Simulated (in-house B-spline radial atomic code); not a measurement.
**Rf³⁶⁺: ionisation energy by several methods**

Aim: the ionisation energy of Rf³⁶⁺ by several methods, each as the difference of two self-consistent energies (Rf³⁶⁺ and the next ion, [Kr] 4d10 4f14 5s2 5p5).

Program: in-house B-spline radial atomic code version 1. Level of theory: scalar-relativistic (X2C), several functionals, spin-polarised; spherical all-electron atom at the radial basis limit. These are calculated values, not measurements, unless marked.

## 1. Starting point

| Item | Value |
| --- | --- |
| element | rutherfordium (Z = 104) |
| charge | +36 |
| electrons | 68 |
| configuration | [Xe] 4f14 |
| nucleus | Fermi, rms radius 5.953 fm |

The outer shells:

[Xe] 4f14
```
[Xe] core
4f [↑↓][↑↓][↑↓][↑↓][↑↓][↑↓][↑↓]
```

Where spins are not typed, each open shell is filled with up spins first.

The configuration is taken from the isoelectronic series, and need not be the lowest at this charge.

## 2. LDA (VWN5)

The run's settings:

```ini
Z = 104
electrons = 68.0
configuration = [Xe] 4f14
hamiltonian = x2c
method = lda,vwn
spin_polarised = True
nucleus = fermi
rms_radius = 5.953235317554127
mass_number = 267
atomic_mass = 267.121787
speed_of_light = 137.035999084
```

Main fields of the result record, rounded:

```text
{
  "status": "converged",
  "scf [iteration, energy, orbital gradient]": [
    [1, -37641.0430798, 7.66],
    [2, -37852.7558586, 3.35],
    [3, -37896.8064991, 1.01],
    [4, -37901.0876764, 0.302],
    [5, -37901.3863649, 0.13],
    [6, -37901.4675564, 0.00498],
    [7, -37901.4675914, 5.28e-05],
    [8, -37901.4675914, 2.56e-06],
    [9, -37901.4675914, 2.58e-08]
  ],
  "energy [hartree]": {"total": -37901.4675914, "kinetic": 50518.1996464, "nuclear": -98663.6154917, "coulomb": 10789.8050549, "xc": -545.856801083},
  "orbitals [hartree, bohr; up spins, the down spins are equal]": [
    ["name", "occ", "eps", "<r>", "<r^2>", "<1/r>", "r_max"],
    ["1s up", 1.0, -5799.9273, 0.010231, 0.00015579, 188.59, 0.0052229],
    ["2s up", 1.0, -1173.9231, 0.045974, 0.0025846, 46.243, 0.039245],
    ["2p up", 3.0, -946.55613, 0.044689, 0.0024738, 29.428, 0.034107],
    ["3s up", 1.0, -339.11341, 0.12127, 0.017015, 15.874, 0.11313],
    ["3p up", 3.0, -277.36712, 0.12768, 0.019055, 11.509, 0.1181],
    ["3d up", 5.0, -229.06156, 0.11831, 0.016351, 10.12, 0.097681],
    ["4s up", 1.0, -122.09507, 0.25952, 0.076228, 6.667, 0.24999],
    ["4p up", 3.0, -101.67569, 0.28255, 0.090789, 5.1807, 0.27112],
    ["4d up", 5.0, -83.384913, 0.29202, 0.097947, 4.5632, 0.27436],
    ["5s up", 1.0, -57.486556, 0.49538, 0.27387, 3.1991, 0.4908],
    ["5p up", 3.0, -49.935074, 0.54232, 0.32902, 2.6357, 0.53919],
    ["4f up", 7.0, -66.332916, 0.27741, 0.088529, 4.2148, 0.23109]
  ],
  "sum_r [bohr^k]": {"-1": 1019.51, "1": 15.83529, "2": 5.77012},
  "radius_at_0.001 [bohr]": 1.259,
  "radius_enclosing [bohr]": {"0.5": 0.1997, "0.9": 0.4722, "0.99": 0.7529},
  "slater [hartree]": {
    "F0(5s up,5s up)": 1.8075,
    "F0(5s up,5s down)": 1.8075,
    "F0(5s up,5p up)": 1.7212,
    "G1(5s up,5p up)": 1.1235,
    "F0(5s up,5p down)": 1.7212,
    "F0(5s down,5s down)": 1.8075,
    "F0(5s down,5p up)": 1.7212,
    "F0(5s down,5p down)": 1.7212,
    "G1(5s down,5p down)": 1.1235,
    "F0(5p up,5p up)": 1.6508,
    "F2(5p up,5p up)": 0.88194,
    "F0(5p up,5p down)": 1.6508,
    "F2(5p up,5p down)": 0.88194,
    "F0(5p down,5p down)": 1.6508,
    "F2(5p down,5p down)": 0.88194
  },
  "ionisation_energy [hartree]": 50.6900242
}
```

It took 0.26 s on 1 thread, shared host.

The run also solves the next ion with the same method; the record keeps the difference, ionisation_energy. radius_at_0.001 is where the density falls to 0.001 electrons per bohr³.

Radial density 4πr²n(r) and radial functions P(r) = rR(r):

| r (bohr) | 4πr²n | 5s down | 5p down |
| --- | --- | --- | --- |
| 0.00112 | 82.17 | 0.3773 | 0.0206 |
| 0.00166 | 110.9 | 0.4308 | 0.0346 |
| 0.00245 | 141.3 | 0.4710 | 0.0580 |
| 0.00362 | 166.4 | 0.4808 | 0.0972 |
| 0.00535 | 175.6 | 0.4325 | 0.1608 |
| 0.00792 | 162.1 | 0.2921 | 0.2578 |
| 0.0117 | 138.9 | 0.0392 | 0.3877 |
| 0.0173 | 143.7 | -0.2945 | 0.5216 |
| 0.0256 | 191.3 | -0.5551 | 0.5663 |
| 0.0379 | 209.5 | -0.4584 | 0.3591 |
| 0.0561 | 167.0 | 0.1543 | -0.1862 |
| 0.0829 | 191.4 | 0.7667 | -0.7180 |
| 0.123 | 185.8 | 0.2959 | -0.4079 |
| 0.181 | 132.4 | -0.9311 | 0.7276 |
| 0.268 | 146.0 | -0.5545 | 0.8065 |
| 0.397 | 63.78 | 1.3639 | -0.9258 |
| 0.587 | 24.65 | 1.5208 | -1.6243 |
| 0.868 | 2.492 | 0.3983 | -0.5964 |
| 1.28 | 0.01487 | 0.0214 | -0.0482 |
| 1.90 | 1.329e-06 | 0.0001 | -0.0005 |

Clear maxima of the radial density (full grid of the record): 0.0053, 0.031, 0.10, 0.22 bohr.

## 3. LDA (PW92)

Changes to the settings of step 2:

```diff
@@ -4,3 +4,3 @@
 hamiltonian = x2c
-method = lda,vwn
+method = lda,pw
 spin_polarised = True
```

Result record:

```text
{
  "status": "converged",
  "iterations": 9,
  "energy [hartree]": {"total": -37901.4388639, "kinetic": 50518.2073488, "nuclear": -98663.6254681, "coulomb": 10789.8074167, "xc": -545.82816134},
  "orbitals [hartree, bohr; up spins, the down spins are equal]": [
    ["name", "occ", "eps", "<r>"],
    ["1s up", 1.0, -5799.9271, 0.010231],
    ["2s up", 1.0, -1173.9228, 0.045974],
    ["2p up", 3.0, -946.55583, 0.044689],
    ["3s up", 1.0, -339.11302, 0.12127],
    ["3p up", 3.0, -277.36672, 0.12768],
    ["3d up", 5.0, -229.06117, 0.11831],
    ["4s up", 1.0, -122.09462, 0.25952],
    ["4p up", 3.0, -101.67523, 0.28255],
    ["4d up", 5.0, -83.384443, 0.29202],
    ["5s up", 1.0, -57.486047, 0.49538],
    ["5p up", 3.0, -49.934573, 0.54232],
    ["4f up", 7.0, -66.332448, 0.27741]
  ],
  "sum_r [bohr^k]": {"-1": 1019.51, "1": 15.83529, "2": 5.770122},
  "ionisation_energy [hartree]": 50.6895307
}
```

It took 0.28 s on 1 thread, shared host.

## 4. PW91, a GGA

Changes to the settings of step 3:

```diff
@@ -4,3 +4,3 @@
 hamiltonian = x2c
-method = lda,pw
+method = pw91,pw91
 spin_polarised = True
```

Result record:

```text
{
  "status": "converged",
  "iterations": 9,
  "energy [hartree]": {"total": -37926.6795371, "kinetic": 50589.0361914, "nuclear": -98736.5173069, "coulomb": 10792.1289774, "xc": -571.327398936},
  "orbitals [hartree, bohr; up spins, the down spins are equal]": [
    ["name", "occ", "eps", "<r>"],
    ["1s up", 1.0, -5805.6674, 0.01022],
    ["2s up", 1.0, -1175.0113, 0.045936],
    ["2p up", 3.0, -946.82001, 0.044677],
    ["3s up", 1.0, -339.41207, 0.12118],
    ["3p up", 3.0, -277.44157, 0.12763],
    ["3d up", 5.0, -229.07335, 0.11829],
    ["4s up", 1.0, -122.21425, 0.25937],
    ["4p up", 3.0, -101.73285, 0.28241],
    ["4d up", 5.0, -83.406655, 0.29193],
    ["5s up", 1.0, -57.484018, 0.49529],
    ["5p up", 3.0, -49.922587, 0.5424],
    ["4f up", 7.0, -66.330264, 0.27741]
  ],
  "sum_r [bohr^k]": {"-1": 1020.417, "1": 15.83253, "2": 5.768374},
  "ionisation_energy [hartree]": 50.6725775
}
```

Run time: 0.26 s. Hardware: 1 thread, shared host.

## 5. AM05, a GGA

Changes to the settings of step 4:

```diff
@@ -4,3 +4,3 @@
 hamiltonian = x2c
-method = pw91,pw91
+method = am05
 spin_polarised = True
```

Result record:

```text
{
  "status": "converged",
  "iterations": 9,
  "energy [hartree]": {"total": -37903.8765136, "kinetic": 50530.3004704, "nuclear": -98675.8854508, "coulomb": 10790.0048887, "xc": -548.296421939},
  "orbitals [hartree, bohr; up spins, the down spins are equal]": [
    ["name", "occ", "eps", "<r>"],
    ["1s up", 1.0, -5800.3309, 0.010229],
    ["2s up", 1.0, -1174.0456, 0.045968],
    ["2p up", 3.0, -946.48553, 0.044691],
    ["3s up", 1.0, -339.14491, 0.12126],
    ["3p up", 3.0, -277.34576, 0.12768],
    ["3d up", 5.0, -229.04524, 0.11831],
    ["4s up", 1.0, -122.10658, 0.2595],
    ["4p up", 3.0, -101.67251, 0.28254],
    ["4d up", 5.0, -83.380639, 0.29202],
    ["5s up", 1.0, -57.478535, 0.4953],
    ["5p up", 3.0, -49.921563, 0.54215],
    ["4f up", 7.0, -66.326315, 0.27742]
  ],
  "sum_r [bohr^k]": {"-1": 1019.68, "1": 15.83398, "2": 5.768378},
  "ionisation_energy [hartree]": 50.6712758
}
```

Wall time 0.27 s (1 thread, shared host).

## 6. The ladder

| method | rung | total energy (hartree) | ΔSCF (eV) | −ε highest (eV) |
| --- | --- | --- | --- | --- |
| LDA (VWN5) | LDA | -37901.4676 | 1379.35 | 1358.80 (5p up) |
| LDA (PW92) | LDA | -37901.4389 | 1379.33 | 1358.79 (5p up) |
| PW91 | GGA | -37926.6795 | 1378.87 | 1358.46 (5p up) |
| AM05 | GGA | -37903.8765 | 1378.84 | 1358.43 (5p up) |

What this shows: For the ionisation energy the methods span 0.51 eV, from AM05 (1378.84 eV) to LDA (VWN5) (1379.35 eV), which is 0.037 % of the mean. No tabulated value is at hand. Relativistic terms that a run leaves out are large in so heavy an atom.

Members of this set that are not shown: 3 used exact exchange with fractional occupations of an open shell, which is unsound here.

Cost against accuracy (CPU time on one thread of a shared host; * marks runs that also wrote radial tables):

| method | CPU time |
| --- | --- |
| LDA (VWN5)* | 0.26 s |
| PW91 | 0.26 s |
| AM05 | 0.27 s |
| LDA (PW92)* | 0.28 s |
